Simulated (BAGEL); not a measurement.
**CH2BCl2F (SMILES FB(Cl)CCl), step by step**

We compute the energy (HF/cc-pVDZ), then a single-point energy (NEVPT2(2,2)/cc-pVDZ), then the energy (CASPT2(2,2)/cc-pVDZ) of CH2BCl2F. 

Program for the calculation: BAGEL 1.2.2.

1 further run of the same task is left out (set aside as unsound or not needed).

### 1 The structure to begin with

CH2BCl2F: 7 atoms, total charge 0, spin state singlet. SMILES: `FB(Cl)CCl`. The B2–Cl3 distance was set to 2.359 Å, away from the relaxed value.

Bond lengths: F1–B2 1.315 Å, B2–C4 1.569 Å, C4–Cl5 1.795 Å, C4–H6 1.089 Å, C4–H7 1.087 Å. Angles: F1–B2–C4 120.1°, B2–C4–Cl5 103.6°, B2–C4–H6 113.2°, B2–C4–H7 114.4°, Cl5–C4–H6 107.3°, Cl5–C4–H7 107.4°, H6–C4–H7 110.3°. A long bond or contact: B2–Cl3 2.359 Å.

### 2 The energy at HF/cc-pVDZ (density fitting with svp-jkfit) (run 1)

input.json reads:

```json
{ "bagel": [

{
  "title": "molecule",
  "basis": "cc-pvdz.json",
  "df_basis": "svp-jkfit",
  "angstrom": true,
  "geometry": [
    { "atom": "F", "xyz": [       1.660595,      -0.237306,       1.236966 ] },
    { "atom": "B", "xyz": [       0.566095,      -0.216006,       0.508366 ] },
    { "atom": "Cl", "xyz": [      -0.248500,      -2.263700,      -0.333500 ] },
    { "atom": "C", "xyz": [      -0.145505,       1.146994,       0.197066 ] },
    { "atom": "Cl", "xyz": [       0.695895,       1.734694,      -1.275134 ] },
    { "atom": "H", "xyz": [       0.001595,       1.895194,       0.975166 ] },
    { "atom": "H", "xyz": [      -1.201805,       1.057494,      -0.045034 ] }
  ]
},

{
  "title": "hf"
},

{
  "title": "print",
  "file": "orbitals.molden",
  "orbitals": true
}

]}
```

The basis set cc-pVDZ is read from a file made from the Basis Set Exchange's data (not shown).

The run is started by

```console
$ BAGEL_NUM_THREADS=1 BAGEL input.json > input.out
```

The log of the run:

```text
* using 1 threads per process

  ===============================================================
  ===============================================================

  *** Geometry ***

[... 20 lines left out ...]
  === Nuclear Repulsion ===
   231.2276823732

      * DIIS with orbital gradients will be used.

  === RHF iteration (cc-pvdz.json) ===
      0      -1082.03831164          0.01184657           0.09
      1      -1082.15630805          0.00805463           0.09
      2      -1082.20603807          0.00128082           0.09
[... 10 lines of this table left out ...]
     13      -1082.20826516          0.00000001           0.22
    * SCF iteration converged.

    * Permanent dipole moment:
           (    0.232711,    -1.392511,    -0.806295) a.u.

    * METHOD: HF                                   1.66

    * METHOD: PRINT                                0.03

  ===============================================================
```

Run time: 2.3 s. Hardware: 1 thread of Intel Xeon 6975P-C (Granite Rapids), shared host; peak memory 0.15 GiB.

### 3 A single-point energy at NEVPT2(2,2)/cc-pVDZ (density fitting with svp-jkfit) (run 2)

input.json reads:

```json
{ "bagel": [

{
  "title": "molecule",
  "basis": "cc-pvdz.json",
  "df_basis": "svp-jkfit",
  "angstrom": true,
  "geometry": [
    { "atom": "F", "xyz": [    1.660595,   -0.237306,    1.236966 ] },
    { "atom": "B", "xyz": [    0.566095,   -0.216006,    0.508366 ] },
    { "atom": "Cl", "xyz": [   -0.248500,   -2.263700,   -0.333500 ] },
    { "atom": "C", "xyz": [   -0.145505,    1.146994,    0.197066 ] },
    { "atom": "Cl", "xyz": [    0.695895,    1.734694,   -1.275134 ] },
    { "atom": "H", "xyz": [    0.001595,    1.895194,    0.975166 ] },
    { "atom": "H", "xyz": [   -1.201805,    1.057494,   -0.045034 ] }
  ]
},
{ "title": "hf" },
{
  "title": "nevpt2",
  "nstate": 1,
  "nact": 2,
  "nclosed": 27,
  "nspin": 0,
  "active": [26, 30],
  "maxiter": 200,
  "natocc": true,
  "ncore": 13
},
{ "title": "print", "file": "orbitals.molden", "orbitals": true }

]}
```

The basis set cc-pVDZ is read from a file made from the Basis Set Exchange's data (not shown).

The run is started by

```console
$ BAGEL_NUM_THREADS=1 BAGEL input.json > input.out
```

The log of the run:

```text
* using 1 threads per process

  ===============================================================
  ===============================================================

  *** Geometry ***

[... 31 lines left out ...]
    * SCF iteration converged.
[... 1 line left out ...]
    * Permanent dipole moment:
[... 28 lines left out ...]
    * Second-order optimization converged. *
[... 9 lines left out ...]
     * ci vector, state   0, <S^2> = 0.0000
       2.     0.9843496320
       .2    -0.1762265642

  === DF-NEVPT2 calculation ===

    * 3-index integral transformation done
    * assembly done

      NEVPT2 correlation energy:   -0.6531966595      0.19

          (+0)     -0.5625116604
          (+0)'    -0.0246606491
          (+1)     -0.0203371038
          (+1)'    -0.0000000000
          (+2)     -0.0008529266
          (-1)     -0.0400805514
          (-1)'     0.0000000000
          (-2)     -0.0047537682

      NEVPT2 total energy:       -1082.8831529242

    * METHOD: NEVPT2                               5.84

    * METHOD: PRINT                                0.01

  ===============================================================
```

Run time: 7.8 s. Hardware: 1 thread of Intel Xeon 6975P-C (Granite Rapids), shared host; peak memory 0.15 GiB.

### 4 The energy at CASPT2(2,2)/cc-pVDZ (density fitting with svp-jkfit) (run 3)

calc.json reads:

```json
{ "bagel" : [

{
  "title" : "molecule",
  "basis" : "cc-pvdz.json",
  "df_basis" : "svp-jkfit",
  "angstrom" : true,
  "geometry" : [
    { "atom" : "F", "xyz" : [    1.660595,   -0.237306,    1.236966 ] },
    { "atom" : "B", "xyz" : [    0.566095,   -0.216006,    0.508366 ] },
    { "atom" : "Cl", "xyz" : [   -0.248500,   -2.263700,   -0.333500 ] },
    { "atom" : "C", "xyz" : [   -0.145505,    1.146994,    0.197066 ] },
    { "atom" : "Cl", "xyz" : [    0.695895,    1.734694,   -1.275134 ] },
    { "atom" : "H", "xyz" : [    0.001595,    1.895194,    0.975166 ] },
    { "atom" : "H", "xyz" : [   -1.201805,    1.057494,   -0.045034 ] }
  ]
},
{
  "title" : "hf"
},
{
  "title" : "casscf",
  "nstate" : 1,
  "nact" : 2,
  "nclosed" : 27,
  "active" : [26, 30],
  "maxiter" : 200,
  "natocc" : true
},
{
  "title" : "print",
  "file" : "orbitals.molden",
  "orbitals" : true
},
{
  "title" : "smith",
  "method" : "caspt2",
  "ms" : true,
  "xms" : true,
  "sssr" : true,
  "shift" : 0.2,
  "shift_imag" : true,
  "ncore" : 13
}

]}
```

The basis set cc-pVDZ is read from a file made from the Basis Set Exchange's data (not shown).

The run is started by

```console
$ BAGEL_NUM_THREADS=1 BAGEL calc.json > calc.out
```

The log of the run:

```text
* using 1 threads per process

  ===============================================================
  ===============================================================

  *** Geometry ***

[... 33 lines left out ...]
    * Permanent dipole moment:
[... 37 lines left out ...]
     * ci vector, state   0, <S^2> = 0.0000
[... 21 lines left out ...]
       #      aibj      arbs      arbi      airj      risj      airs      arst      rist         Etot      error   time
[... 8 lines left out ...]
      ------------------------------------------------------------------------------------------------------------------

    * CASPT2 energy : state  0    -1082.8850595270
        w/o shift correction      -1082.8819139378
        reference weight              0.8268927420

    * METHOD: SMITH                                0.79

  ===============================================================
```

It took 9.9 s on 1 thread of Intel Xeon 6975P-C (Granite Rapids), shared host; peak memory 0.23 GiB.

### 5 Outcome

```
                                quantity           value
         run 1, HF/cc-pVDZ: total energy  -1082.20827 Eh
        run 1, HF/cc-pVDZ: dipole moment          4.13 D
          run 1, HF/cc-pVDZ: HOMO energy       -11.73 eV
          run 1, HF/cc-pVDZ: LUMO energy         1.60 eV
        run 1, HF/cc-pVDZ: HOMO–LUMO gap        13.33 eV
run 2, NEVPT2(2,2)/cc-pVDZ: total energy  -1082.88315 Eh
run 3, CASPT2(2,2)/cc-pVDZ: total energy  -1082.88506 Eh
```
